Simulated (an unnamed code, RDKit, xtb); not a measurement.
**C5H5NS: which of the isomers drawn lies lowest?**

Which of a sample of isomers of C5H5NS is the most stable in the gas at 298.15 K, and what are its properties? The sample is small against all isomers, and the most stable one of this formula need not be in it.

Plan: many cheap relaxations first (GFN2-xTB), then density-functional screening, relaxation at B3LYP/def2-SVP, vibrations (at GFN2-xTB) and a final energy. The numbers are computed, not measured.

## (1) Possible bonding patterns

Isomers were taken from a list of plausible structures; this is a sample, not all of them. That gives 3 candidates.

```
label      SMILES     spin
 c231  C=Cc1cncs1  singlet
 c739  C=Cc1nccs1  singlet
 c835  C=Cc1cscn1  singlet
```

Candidates are built by distance geometry, with a force field where one applies, in up to four conformers (letters a to d).

## (2) Search with GFN2-xTB

All 5 starts are relaxed the same way. One of them, c835a (taken from a list of positional isomers, embedded by distance geometry and MMFF94), in full:

The input, start.xyz:

```xyz
12
c835a
C      1.617404     0.306426     1.662580
C      0.753508    -0.125943     0.741590
C     -0.660679     0.185301     0.639222
C     -1.442961    -0.243713    -0.317711
C     -2.485846     1.084581     1.358805
N     -1.215778     1.002482     1.597935
S     -3.061893     0.290985    -0.040149
H      1.274722     0.988129     2.482870
H      2.643120     0.063063     1.631802
H      1.185154    -0.768560    -0.063905
H     -1.280043    -0.891358    -1.213311
H     -3.141091     1.735576     1.968398
```

Launch:

```
$ xtb start.xyz --gfn 2 --opt
```

Output:

```text
* xtb version 6.7.1
   ID    Z sym.   atoms
    1    6 C      1-5
    2    7 N      6
    3   16 S      7
    4    1 H      8-12

           -------------------------------------------------
          |                Calculation Setup                |
           -------------------------------------------------

          program call               : xtb start.xyz --gfn 2 --opt
          coordinate file            : start.xyz
          omp threads                :                     2

           -------------------------------------------------
          |                 G F N 2 - x T B                 |
           -------------------------------------------------

      * Hamiltonian:
        H0-scaling (s, p, d)           1.850000    2.230000    2.230000
        zeta-weighting                 0.500000
      * Dispersion:
        s8                             2.700000
        a1                             0.520000
        a2                             5.000000
        s9                             5.000000
      * Repulsion:
        kExp                           1.500000    1.000000
        rExp                           1.000000
      * Coulomb:
        alpha                          2.000000
        third order                    shell-resolved
        anisotropic                    true
        a3                             3.000000
        a5                             4.000000
        cn-shift                       1.200000
        cn-exp                         4.000000
        max-rad                        5.000000

          ...................................................
          :                      SETUP                      :
          :.................................................:
          :  # basis functions                  39          :
          :  # atomic orbitals                  38          :
          :  # shells                           20          :
          :  # electrons                        36          :
          :  max. iterations                   250          :
          :  Hamiltonian                  GFN2-xTB          :
          :  restarted?                      false          :
          :  GBSA solvation                  false          :
          :  PC potential                    false          :
          :  electronic temp.          300.0000000     K    :
          :  accuracy                    1.0000000          :
          :  -> integral cutoff          0.2500000E+02      :
          :  -> integral neglect         0.1000000E-07      :
          :  -> SCF convergence          0.1000000E-05 Eh   :
          :  -> wf. convergence          0.1000000E-03 e    :
          :  Broyden damping             0.4000000          :
          :  net charge                          0          :
          :  unpaired electrons                  0          :
          ...................................................

[... 7 lines left out ...]
   *** convergence criteria satisfied after 12 iterations ***
[... 28 lines left out ...]
         :: total energy             -19.368648229425 Eh    ::
[... 32 lines left out ...]
          :   energy convergence         0.5000000E-05 Eh   :
          :   grad. convergence          0.1000000E-02 Eh/α :
[... 26 lines left out ...]
 * total energy  :   -19.3686482 Eh     change       -0.8193979E-10 Eh
[... 16 lines left out ...]
 * total energy  :   -19.3778177 Eh     change       -0.9169475E-02 Eh
[... 16 lines left out ...]
 * total energy  :   -19.3792948 Eh     change       -0.1477082E-02 Eh
[... 16 lines left out ...]
 * total energy  :   -19.3796492 Eh     change       -0.3544231E-03 Eh
[... 18 lines left out ...]
 * total energy  :   -19.3797786 Eh     change       -0.1294374E-03 Eh
[... 18 lines left out ...]
 * total energy  :   -19.3798110 Eh     change       -0.3230932E-04 Eh
[... 17 lines left out ...]
 * total energy  :   -19.3798177 Eh     change       -0.6756801E-05 Eh
[... 17 lines left out ...]
 * total energy  :   -19.3798190 Eh     change       -0.1237365E-05 Eh
[... 4 lines left out ...]
   *** GEOMETRY OPTIMIZATION CONVERGED AFTER 8 ITERATIONS ***
[... 2 lines left out ...]
 total energy gain   :        -0.0111707 Eh       -7.0097 kcal/mol
[... 15 lines left out ...]
 final structure:
[... 36 lines left out ...]
          |                Final Singlepoint                |
[... 18 lines left out ...]
          :  -> SCF convergence          0.1000000E-05 Eh   :
          :  -> wf. convergence          0.1000000E-03 e    :
[... 10 lines left out ...]
   *** convergence criteria satisfied after 3 iterations ***
[... 28 lines left out ...]
         :: total energy             -19.379818950440 Eh    ::
[... 48 lines left out ...]
 ---------------------------------------------------------------------------
     #   Z sym  total        # sym  WBO       # sym  WBO       # sym  WBO
 ---------------------------------------------------------------------------
     1   6      3.990 --     2      1.893     9      0.978     8      0.974
     2   6      3.992 --     1      1.893     3      1.090    10      0.966
     3   6      3.976 --     4      1.542     6      1.207     2      1.090
[... 8 lines of this table left out ...]
    12   1      0.997 --     5      0.965
 ---------------------------------------------------------------------------

Topologies differ in total number of bonds
Writing topology from bond orders to xtbtopo.mol

molecular dipole:
                 x           y           z       tot (Debye)
 q only:        0.090      -0.085      -0.091
   full:        0.040      -0.198      -0.275       0.867
molecular quadrupole (traceless):
                xx          xy          yy          xz          yz          zz
 q only:        1.493      -0.869      -0.812       0.021       0.760      -0.681
  q+dip:        1.979      -1.813      -1.013      -0.784       1.898      -0.967
   full:        1.287      -1.580      -0.054      -1.398       0.540      -1.233

           -------------------------------------------------
          |                Geometry Summary                 |
           -------------------------------------------------

      molecular mass/u    :      111.1648739
   center of mass at/Å    :       -1.2675401       0.3574246       0.6673895
  moments of inertia/u·Å² :        0.7130600E+02   0.3294810E+03   0.4007870E+03
rotational constants/cm⁻¹ :        0.2364126E+00   0.5116420E-01   0.4206133E-01

 * 12 selected distances

     #   Z          #   Z                                           value/Å
     1   6          2   6                                         1.3273525
     2   6          3   6                                         1.4483155
     3   6          4   6                                         1.3706929
     3   6          6   7                                         1.3649330
     5   6          6   7                                         1.2750321
     4   6          7  16                                         1.7148611
     5   6          7  16                                         1.7422745 (max)
     1   6          8   1                                         1.0760984
     1   6          9   1                                         1.0760322
     2   6         10   1                                         1.0816358
     4   6         11   1                                         1.0709433 (min)
     5   6         12   1                                         1.0716532

 * 4 distinct bonds (by element types)

   Z      Z             #   av. dist./Å        max./Å        min./Å
   1 H    6 C           5     1.0752726     1.0816358     1.0709433
   6 C    6 C           3     1.3821203     1.4483155     1.3273525
   6 C    7 N           2     1.3199825     1.3649330     1.2750321
   6 C   16 S           2     1.7285678     1.7422745     1.7148611

optimized geometry written to: xtbopt.xyz

           -------------------------------------------------
          | TOTAL ENERGY              -19.379818950440 Eh   |
          | GRADIENT NORM               0.000424445358 Eh/α |
          | HOMO-LUMO GAP               3.289021689413 eV   |
           -------------------------------------------------

------------------------------------------------------------------------
------------------------------------------------------------------------
 total:
```

## (3) What the search left

5 of the 5 relaxations converged. 5 distinct structures remain:

```
label  start  SMILES after     spin  energy (kcal/mol)
c739b  drawn    C=Cc1nccs1  singlet                0.0
c739a  drawn    C=Cc1nccs1  singlet                0.5
c231b  drawn    C=Cc1cncs1  singlet                0.9
c835a  drawn    C=Cc1cscn1  singlet                1.6
c231a  drawn    C=Cc1cncs1  singlet                1.8
```

## (4) Second filter: single points

A choice of the minima (the low ones first, few conformers of a pattern, up to a cap) and the lowest that fell apart get a single point at r2SCAN-D4/def2-SVP on the tight-binding geometry, and one at HF/STO-3G for comparison. Some singlets are also tried as triplets at the same geometry (label ending in t). The first, c739b:

The input, input.yaml:

```yaml
crystal:
  periodic: [false, false, false]
  atoms:
    - {symbol: C, position_ang: [0.667244, 2.296677, -1.572260]}
    - {symbol: C, position_ang: [0.274434, 1.232002, -0.881017]}
    - {symbol: C, position_ang: [-0.817880, 1.221240, 0.052394]}
    - {symbol: C, position_ang: [-2.241525, 0.428791, 1.521694]}
    - {symbol: C, position_ang: [-2.703123, 1.708807, 1.496512]}
    - {symbol: "N", position_ang: [-1.194557, 0.178172, 0.714056]}
    - {symbol: S, position_ang: [-1.782201, 2.657503, 0.403008]}
    - {symbol: H, position_ang: [0.173212, 3.249223, -1.471169]}
    - {symbol: H, position_ang: [1.492897, 2.249166, -2.259587]}
    - {symbol: H, position_ang: [0.769947, 0.276804, -0.984637]}
    - {symbol: H, position_ang: [-2.641337, -0.367914, 2.122645]}
    - {symbol: H, position_ang: [-3.514209, 2.142033, 2.045413]}
basis:
  gaussian:
    orbitals: def2-SVP
hamiltonian:
  xc: r2scan
  dispersion: d4
output: {orbitals: {seedname: orbitals}}
scf:
  lower_state_search: off
```

Launch:

```
$ dft run input.yaml --threads 2 --pin off --max-ram 5220MiB --events-out events.jsonl --progress --plain --runs-dir runs
```

Output:

```text
Warning: RAYON_NUM_THREADS=2 ignored (pool sized by the plan → 2); use --threads N
Functional definition: r2SCAN
  name "r2SCAN"
  parameter k0 = 0.174
  parameter k1 = 0.065
  parameter a1 = 4.9479
  exchange = r2scan_x(k0 = k0, k1 = k1, a1 = a1)
  correlation = r2scan_c
these checks for a lower state are left out or cut short: stability, starts, cluster_reference, orbital_swaps, neighbouring_geometries, increment
1457 factors; their error is unknown
mean field evaluation 1: about -17563.3705 eV, gradient 7.3e1 eV
mean field evaluation 2: about -17499.1818 eV, gradient 1.7e2 eV
mean field evaluation 4: about -17577.0070 eV, gradient 2.0e1 eV
mean field evaluation 8: about -17578.0041 eV, gradient 1.9e-1 eV
mean field evaluation 16: about -17577.9190 eV, gradient 1.9e-3 eV
mean field -17577.91902694 eV, -645.9766094985 hartree, gradient 4.3e-6 eV, S^2 0.000000; 0 other end points of the search recorded, 0 dependent functions left out
reference -17577.91903639 eV, -645.9766098459 hartree; 29, 29 occupied and 98, 98 virtual orbitals, 1457 factors
Total energy: -17578.00666176 eV, -645.9798300187 hartree
Checks for a lower state left out: stability, starts, cluster_reference, orbital_swaps, neighbouring_geometries, increment
```

Wall time 3.3 s (2 threads of Arm Neoverse V2, shared host); peak memory 0.16 GiB.

Relative energies in kcal/mol, each column from its lowest structure that stays in one piece:

```
 label      SMILES     spin  GFN2-xTB  HF/STO-3G  r2SCAN-D4/def2-SVP
 c739b  C=Cc1nccs1  singlet       0.0        0.4                 0.0
 c739a  C=Cc1nccs1  singlet       0.5        0.7                 0.0
 c835a  C=Cc1cscn1  singlet       1.6        0.0                 0.7
 c231b  C=Cc1cncs1  singlet       0.9        0.3                 1.4
 c231a  C=Cc1cncs1  singlet       1.8        1.4                 3.3
c739bt  C=Cc1nccs1  triplet         –          –                64.6
c835at  C=Cc1cscn1  triplet         –          –                73.1
```

## (5) Refinement at B3LYP/def2-SVP

3 candidates are relaxed at B3LYP/def2-SVP (chosen among the lowest in one piece, one conformer a pattern). The first, c739b:

The input, input.yaml:

```yaml
crystal:
  periodic: [false, false, false]
  atoms:
    - symbol: C
      position_ang: [0.667244, 2.296677, -1.572260]
    - symbol: C
      position_ang: [0.274434, 1.232002, -0.881017]
    - symbol: C
      position_ang: [-0.817880, 1.221240, 0.052394]
    - symbol: C
      position_ang: [-2.241525, 0.428791, 1.521694]
    - symbol: C
      position_ang: [-2.703123, 1.708807, 1.496512]
    - symbol: "N"
      position_ang: [-1.194557, 0.178172, 0.714056]
    - symbol: S
      position_ang: [-1.782201, 2.657503, 0.403008]
    - symbol: H
      position_ang: [0.173212, 3.249223, -1.471169]
    - symbol: H
      position_ang: [1.492897, 2.249166, -2.259587]
    - symbol: H
      position_ang: [0.769947, 0.276804, -0.984637]
    - symbol: H
      position_ang: [-2.641337, -0.367914, 2.122645]
    - symbol: H
      position_ang: [-3.514209, 2.142033, 2.045413]
basis:
  gaussian: {orbitals: def2-SVP}
relax: {f_tol: 0.006}
hamiltonian: {xc: {name: B3LYP}}
scf: {lower_state_search: "off"}
```

Launch:

```
$ dft run input.yaml --threads 2 --pin off --max-ram 5220MiB --events-out events.jsonl --progress --plain --runs-dir runs
```

Output:

```text
Warning: RAYON_NUM_THREADS=2 ignored (pool sized by the plan → 2); use --threads N
The last accepted step is kept in runs//last_step.txt (removed where the run ends without a failure and the disk answers)
Functional definition: B3LYP
  name "B3LYP"
  parameter a0 = 0.2
  parameter ax = 0.72
  parameter ac = 0.81
  exchange = (1 - a0 - ax)*slater_x + ax*b88_x + a0*exact_x
  correlation = (1 - ac)*vwn_rpa_c + ac*lyp_c
these checks for a lower state are left out or cut short: stability, starts, cluster_reference, orbital_swaps, neighbouring_geometries, increment
1448 factors; integrals over basis functions are off by at most 3.2e-4 eV
mean field evaluation 1: about -17570.4908 eV, gradient 6.8e1 eV
mean field evaluation 2: about -17538.1993 eV, gradient 1.3e2 eV
mean field evaluation 4: about -17582.4856 eV, gradient 1.3e1 eV
mean field evaluation 8: about -17582.9446 eV, gradient 5.0e-1 eV
mean field evaluation 16: about -17582.9452 eV, gradient 3.1e-5 eV
mean field -17582.94517411 eV, -646.1613170003 hartree, gradient 4.3e-6 eV, S^2 0.000000; 0 other end points of the search recorded, 0 dependent functions left out
the calculation of the forces begins
reference -17582.94542063 eV, -646.1613260598 hartree; 29, 29 occupied and 98, 98 virtual orbitals, 1448 factors
relax step   1: F+E_penalty+E_count = -17582.94517411 eV  Δ(F+E_penalty+E_count) = +0.000e0 eV  max|allowed force component| = 1.015e0 eV/Å  Δτ_max = 0.0000 Å  (17 SCF iters, accepted)
these checks for a lower state are left out or cut short: stability, starts, cluster_reference, orbital_swaps, neighbouring_geometries, increment
1448 factors; integrals over basis functions are off by at most 3.4e-4 eV
mean field -17583.01429738 eV, -646.1638572337 hartree, gradient 9.8e-7 eV, S^2 0.000000; 0 other end points of the search recorded, 0 dependent functions left out
the calculation of the forces begins
reference -17583.01454656 eV, -646.1638663908 hartree; 29, 29 occupied and 98, 98 virtual orbitals, 1448 factors
relax step   2: F+E_penalty+E_count = -17583.01429738 eV  Δ(F+E_penalty+E_count) = -6.912e-2 eV  max|allowed force component| = 4.063e-1 eV/Å  Δτ_max = 0.0606 Å  (22 SCF iters, accepted)
these checks for a lower state are left out or cut short: stability, starts, cluster_reference, orbital_swaps, neighbouring_geometries, increment
1448 factors; integrals over basis functions are off by at most 3.5e-4 eV
mean field evaluation 32: about -17583.0210 eV, gradient 2.8e-4 eV
mean field -17583.02103890 eV, -646.1641049798 hartree, gradient 9.9e-7 eV, S^2 0.000000; 0 other end points of the search recorded, 0 dependent functions left out
the calculation of the forces begins
reference -17583.02128862 eV, -646.1641141570 hartree; 29, 29 occupied and 98, 98 virtual orbitals, 1448 factors
relax step   3: F+E_penalty+E_count = -17583.02103890 eV  Δ(F+E_penalty+E_count) = -6.742e-3 eV  max|allowed force component| = 7.138e-2 eV/Å  Δτ_max = 0.0302 Å  (23 SCF iters, accepted)
[... 5 lines left out ...]
relax step   4: F+E_penalty+E_count = -17583.02105445 eV  Δ(F+E_penalty+E_count) = -1.556e-5 eV  max|allowed force component| = 1.223e-1 eV/Å  Δτ_max = 0.0240 Å  (23 SCF iters, accepted)
[... 5 lines left out ...]
relax step   5: F+E_penalty+E_count = -17583.02150138 eV  Δ(F+E_penalty+E_count) = -4.469e-4 eV  max|allowed force component| = 3.255e-2 eV/Å  Δτ_max = 0.0110 Å  (15 SCF iters, accepted)
these checks for a lower state are left out or cut short: stability, starts, cluster_reference, orbital_swaps, neighbouring_geometries, increment
1448 factors; integrals over basis functions are off by at most 3.5e-4 eV
mean field -17583.02170072 eV, -646.1641293012 hartree, gradient 2.0e-6 eV, S^2 0.000000; 0 other end points of the search recorded, 0 dependent functions left out
the calculation of the forces begins
reference -17583.02195023 eV, -646.1641384705 hartree; 29, 29 occupied and 98, 98 virtual orbitals, 1448 factors
relax step   6: F+E_penalty+E_count = -17583.02170072 eV  Δ(F+E_penalty+E_count) = -1.993e-4 eV  max|allowed force component| = 1.876e-3 eV/Å  Δτ_max = 0.0055 Å  (15 SCF iters, accepted)
Total energy: -17583.02195023 eV, -646.1641384705 hartree
Atom 0 at     0.707019     2.308984    -1.608795 Å, force     0.001101     0.000890    -0.000701 eV/Å
Atom 1 at     0.275866     1.259259    -0.893808 Å, force     0.000883    -0.000881    -0.000491 eV/Å
Atom 2 at    -0.831825     1.241079     0.055931 Å, force    -0.001634     0.001389     0.000894 eV/Å
Atom 3 at    -2.253586     0.414597     1.539202 Å, force     0.001422    -0.000277    -0.001046 eV/Å
Atom 4 at    -2.736126     1.698833     1.526946 Å, force     0.001039     0.000955    -0.001214 eV/Å
Atom 5 at    -1.192342     0.169661     0.716121 Å, force    -0.001876     0.000299     0.001481 eV/Å
Atom 6 at    -1.815302     2.660866     0.425852 Å, force    -0.001773    -0.001828     0.001446 eV/Å
Atom 7 at     0.238977     3.295797    -1.536845 Å, force    -0.000053    -0.000191     0.000132 eV/Å
Atom 8 at     1.550780     2.212291    -2.295601 Å, force     0.000121     0.000116    -0.000296 eV/Å
Atom 9 at     0.764934     0.284643    -0.987927 Å, force    -0.000593    -0.000118     0.000511 eV/Å
Atom 10 at    -2.660536    -0.392516     2.151765 Å, force     0.000179    -0.000218    -0.000164 eV/Å
Atom 11 at    -3.564958     2.119011     2.094212 Å, force     0.001186    -0.000135    -0.000553 eV/Å
Dipole moment:    -0.108322     0.253215     0.008705 e Å
Checks for a lower state left out: stability, starts, cluster_reference, orbital_swaps, neighbouring_geometries, increment
```

Wall time 20 s (2 threads of Arm Neoverse V2, shared host); peak memory 0.28 GiB.

Energy change by step (eV): 0.0000, -0.0691, -0.0759, -0.0759, -0.0763, -0.0765.

After the run. Bond lengths: C1–C2 1.341 Å, C2–C3 1.459 Å, C4–C5 1.372 Å, C3–N6 1.309 Å, C4–N6 1.365 Å, C3–S7 1.766 Å, C5–S7 1.728 Å, C1–H8 1.095 Å, C1–H9 1.092 Å, C2–H10 1.094 Å, C4–H11 1.092 Å, C5–H12 1.089 Å. Some angles: C1–C2–C3 126.9°, C2–C3–N6 123.2°, C2–C3–S7 123.3°, N6–C3–S7 113.5°, C4–C5–S7 109.8°, C5–C4–N6 115.8°, C3–N6–C4 111.8°, C3–S7–C5 89.0°, C1–C2–H10 120.5°, C3–C2–H10 112.6°.

[end of part 1 of 2]
